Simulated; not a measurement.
# BiB: how the settings move a single-point run

Question: which choices in the input matter for BiB? The cell is built on a prototype (rocksalt) and needn't be the phase found in nature.

Computed with an electronic-structure code (reference: DFT, PBEsol, plane waves, PAW, unless a step's input says otherwise).

7 further runs of the same task are left out: 7 that didn't finish.

**1. The structure to begin with**

It takes space group Fm-3m (No. 225, cubic). The conventional cell has a = 5.254 Å, b = 5.254 Å, c = 5.254 Å, α = 90.00°, β = 90.00°, γ = 90.00°. B (site symmetry m-3m) is surrounded by 6 Bi at 2.63 Å. Around Bi (site symmetry m-3m) lie 6 B at 2.63 Å.

Coordinates:

```cif
data_structure
_symmetry_space_group_name_H-M 'P 1'
_symmetry_Int_Tables_number 1
_cell_length_a 3.7149
_cell_length_b 3.7149
_cell_length_c 3.7149
_cell_angle_alpha 60.000
_cell_angle_beta 60.000
_cell_angle_gamma 60.000
_cell_volume 36.25
loop_
_atom_site_label
_atom_site_type_symbol
_atom_site_fract_x
_atom_site_fract_y
_atom_site_fract_z
_atom_site_occupancy
B1 B 0.00000 0.00000 0.00000 1
Bi1 Bi 0.50000 0.50000 0.50000 1
```

**2. The reference run**

Contents of input.yaml:

```yaml
crystal:
  lattice:
    - [0.0, 2.6268329169, 2.6268329169]
    - [2.6268329169, 0.0, 2.6268329169]
    - [2.6268329169, 2.6268329169, 0.0]
  atoms:
    - { symbol: B, position: [0.0, 0.0, 0.0] }
    - { symbol: Bi, position: [0.5, 0.5, 0.5] }
kpoints:
  mp_grid: { grid: [6, 6, 6] }
hamiltonian:
  xc: pbesol
scf:
  occupations: { method: fermi_dirac, width: 0.02 }
  n_extra_bands: 4
output:
  forces: true
  stress: true
  eigenvalues: true
  write_density: true
  write_potential: true
  elf: true
  volumetric_format: npy
```

Launch:

```bash
> dft run input.yaml --threads 4 --pin off --max-ram 3686MiB --backend cpu --events-out ev --progress --plain --runs-dir out
```

Excerpt of the output:

```text
[...]
Basis set: ecut = 420 eV, 725 PW (Γ), exchange–correlation on 50×50×50 points (8 copies of the dense FFT grid, shifted against one another)
[...]
k-points: 16 of 216
[...]
SCF iter   1: F=—  HF=-12392.345786 eV  |F-HF|=—  |Δ(HF+E_count)|=         —  Δρ=5.45e-3  dr2=1.80e-2  ethr=1.77e-3  ⟨swp⟩=5.8  Hψ=1069  notcnv=0
preconditioner: auto → none  [insulator: Δε(μ)=0.102 eV  Ē_g=19.524 eV  σ=0.020 eV  W_gap=0.55  n_scr=14 (ndim 8)  ℏωp=26.2 eV  f_vac=0.000  D(μ)=1.83/eV (n_scr^D=14)  ε∞_Penn≈2.8]
SCF iter   2: F=—  HF=-12392.340156 eV  |F-HF|=—  |Δ(HF+E_count)|=   5.63e-3  Δρ=1.51e-3  dr2=1.18e-3  ethr=1.00e-4  ⟨swp⟩=2.2  Hψ=437  notcnv=0  defer=3
[...]
SCF iter   5: F=-12392.339817 eV  HF=-12392.339817 eV  |F-HF|=5.64e-11  |Δ(HF+E_count)|=   3.67e-6  Δρ=1.46e-5  dr2=5.88e-8  ethr=3.88e-8  ⟨swp⟩=1.8  Hψ=242  notcnv=0  defer=3
SCF iter   6: F=-12392.339817 eV  HF=-12392.339817 eV  |F-HF|=1.27e-11  |Δ(HF+E_count)|=   2.09e-8  Δρ=1.49e-6  dr2=4.64e-10  ethr=3.27e-10  ⟨swp⟩=7.1  Hψ=1367  notcnv=0
[...]
SCF converged after 6 iterations
Free energy (F): -12392.339817 eV
[...]
E sigma→0 (E₀):  -12392.338789 eV
[...]
Fermi energy:    12.074429 eV
[...]
  P = ⅓ Tr σ = -2.0910 GPa (-20.910 kbar)
[...]
```

Wall time 0.61 s (4 threads of an x86-64 CPU, shared host); peak memory 0.36 GiB.

**3. Variant: occupations.method gaussian, occupations.width 0.05**

Edit input.yaml of step 2 so:

```diff
@@ -13,3 +13,3 @@
 scf:
-  occupations: { method: fermi_dirac, width: 0.02 }
+  occupations: { method: gaussian, width: 0.05 }
   n_extra_bands: 4
@@ -19,5 +19 @@
   eigenvalues: true
-  write_density: true
-  write_potential: true
-  elf: true
-  volumetric_format: npy
```

Launch:

```bash
> dft run input.yaml --threads 4 --pin off --max-ram 3686MiB --backend cpu --events-out ev --progress --plain --runs-dir out
```

Standard output, cut to the lines that bear on the results:

```text
Warning: RAYON_NUM_THREADS=4 ignored (pool sized by the plan → 4); use --threads N
scf.n_extra_bands = 4 over 9 filled bands (N_el = 18.0): the run solves 13 bands
[...]
Pseudopotentials: kind: paw
Pseudopotential: B, paw, valence charge 3, recommended cutoff 420 eV (normal), B.paw
Pseudopotential: Bi, paw, valence charge 15, recommended cutoff 420 eV (normal), Bi.paw
Functional definition: PBEsol
[...]
Crystal: 2 atoms, lattice volume = 36.252 Å³
Basis set: ecut = 420 eV, 725 PW (Γ), exchange–correlation on 50×50×50 points (8 copies of the dense FFT grid, shifted against one another)
Bands: 13, of which v1, the nominal top of the filled ones, is band 9 counted from 1 (8 counted from 0)
Symmetry: 48 space group operations
Space group: Fm-3m (ITA 225), of the structure as read, at distance tolerance 3.3e-5 Å
k-points: 16 of 216
[...]
SCF iter   1: F=—  HF=-12392.345816 eV  |F-HF|=—  |Δ(HF+E_count)|=         —  Δρ=5.45e-3  dr2=1.80e-2  ethr=1.77e-3  ⟨swp⟩=5.3  Hψ=1038  notcnv=0
[...]
SCF iter   6: F=-12392.339847 eV  HF=-12392.339847 eV  |F-HF|=1.27e-11  |Δ(HF+E_count)|=   2.43e-8  Δρ=1.53e-6  dr2=4.67e-10  ethr=3.31e-10  ⟨swp⟩=4.2  Hψ=934  notcnv=0
[...]
SCF converged after 6 iterations
Free energy (F): -12392.339847 eV
[...]
E sigma→0 (E₀):  -12392.338811 eV
Entropy (-TS):   -0.002072 eV (-1.036 meV/atom)
Fermi energy:    12.073836 eV
[...]
--- Forces (eV/Å), atoms counted from 1 ---
  atom   1  B     -0.00000000    -0.00000000    -0.00000000
  atom   2  Bi     0.00000000     0.00000000     0.00000000
[...]
--- Stress (GPa, compression-positive) ---
       -2.091293       0.000000       0.000000
        0.000000      -2.091293       0.000000
        0.000000      -0.000000      -2.091293
  P = ⅓ Tr σ = -2.0913 GPa (-20.913 kbar)
--- Band table (eV; the first three rows and the last of 16) ---
  k-point 0: bands = ["-10.7068", "-10.7068", "-10.7068", "-10.6786", "-10.6786", "-2.1684", "11.9746", "11.9746", "11.9746", "12.2229", "18.6475", "18.6475", "18.6475"]
[...]
```

Wall time 0.43 s (4 threads of an x86-64 CPU, shared host); peak memory 0.35 GiB.

Changing the smearing hardly moves the energy: 0.0 meV/atom.

**4. Changing settings: xc lda**

Edit input.yaml of step 2 so:

```diff
@@ -11,3 +11,3 @@
 hamiltonian:
-  xc: pbesol
+  xc: lda
 scf:
@@ -19,5 +19 @@
   eigenvalues: true
-  write_density: true
-  write_potential: true
-  elf: true
-  volumetric_format: npy
```

Launch:

```bash
> dft run input.yaml --threads 4 --pin off --max-ram 3686MiB --backend cpu --events-out ev --progress --plain --runs-dir out
```

Standard output, cut to the lines that bear on the results:

```text
Warning: RAYON_NUM_THREADS=4 ignored (pool sized by the plan → 4); use --threads N
scf.n_extra_bands = 4 over 9 filled bands (N_el = 18.0): the run solves 13 bands
[...]
Pseudopotentials: kind: paw
Pseudopotential: B, paw, valence charge 3, recommended cutoff 420 eV (normal), B.paw
Pseudopotential: Bi, paw, valence charge 15, recommended cutoff 420 eV (normal), Bi.paw
Functional definition: SPW92
[...]
Crystal: 2 atoms, lattice volume = 36.252 Å³
Basis set: ecut = 420 eV, 725 PW (Γ)
Bands: 13, of which v1, the nominal top of the filled ones, is band 9 counted from 1 (8 counted from 0)
Symmetry: 48 space group operations
Space group: Fm-3m (ITA 225), of the structure as read, at distance tolerance 3.3e-5 Å
k-points: 16 of 216
[...]
SCF iter   1: F=—  HF=-12233.215439 eV  |F-HF|=—  |Δ(HF+E_count)|=         —  Δρ=6.15e-3  dr2=1.75e-2  ethr=1.77e-3  ⟨swp⟩=5.9  Hψ=1072  notcnv=0
[...]
SCF iter   6: F=-12233.209540 eV  HF=-12233.209540 eV  |F-HF|=4.97e-9  |Δ(HF+E_count)|=   3.27e-8  Δρ=5.90e-6  dr2=6.69e-9  ethr=5.56e-10  ⟨swp⟩=6.0  Hψ=913  notcnv=0
[...]
SCF converged after 6 iterations
Free energy (F): -12233.209540 eV
[...]
E sigma→0 (E₀):  -12233.208513 eV
Entropy (-TS):   -0.002055 eV (-1.028 meV/atom)
Fermi energy:    11.886741 eV
[...]
--- Forces (eV/Å), atoms counted from 1 ---
  atom   1  B     -0.00000000     0.00000000     0.00000000
  atom   2  Bi     0.00000000    -0.00000000    -0.00000000
[...]
--- Stress (GPa, compression-positive) ---
       -4.007802      -0.000000       0.000000
       -0.000000      -4.007802       0.000000
       -0.000000       0.000000      -4.007802
  P = ⅓ Tr σ = -4.0078 GPa (-40.078 kbar)
--- Band table (eV; the first three rows and the last of 16) ---
  k-point 0: bands = ["-10.8309", "-10.8309", "-10.8309", "-10.8050", "-10.8050", "-2.3447", "11.7832", "11.7832", "11.7832", "12.0579", "18.3934", "18.3934", "18.3934"]
[...]
```

Run time: 0.41 s. Hardware: 4 threads of an x86-64 CPU, shared host; peak memory 0.34 GiB.

A change of functional puts the total energy on another scale; the pressure goes from -2.1 to -4.0 GPa. At this fixed cell a lower pressure means that this functional prefers a smaller volume than the reference.

**5. All runs together**

```
                                                   run     ending       energy change  pressure (GPa)  gap (eV)  force (eV/Å)  cycles    time
                                             reference  converged                   0            -2.1      0.00          0.00       6  0.61 s
1: occupations.method gaussian, occupations.width 0.05  converged  0.0 meV/atom (σ→0)            -2.1      0.00          0.00       6  0.43 s
                                             2: xc lda  converged      not comparable            -4.0      0.00          0.00       6  0.41 s
```

Times don't compare one to one where runs were asked for different outputs or read a saved state (see the inputs); cycles may leave out searches for a lower state.

Residual by cycle in the longest SCF loop of each run; runs are numbered as in the table. The quantity is the density residual dr2, in eV.

```
cycle  reference    run 1    run 2
    1      0.018    0.018   0.0175
    2    0.00118  0.00119  0.00161
    3     8.1e-5   8.1e-5   1.8e-4
    4     7.0e-6   7.0e-6   2.0e-5
    5     5.9e-8   5.9e-8   3.5e-7
    6    4.6e-10  4.7e-10   6.7e-9
```

What this shows: «occupations.method gaussian, occupations.width 0.05» leaves the energy as it was. The pressure spans -4.0 to -2.1 GPa over the reference and the converged variants.
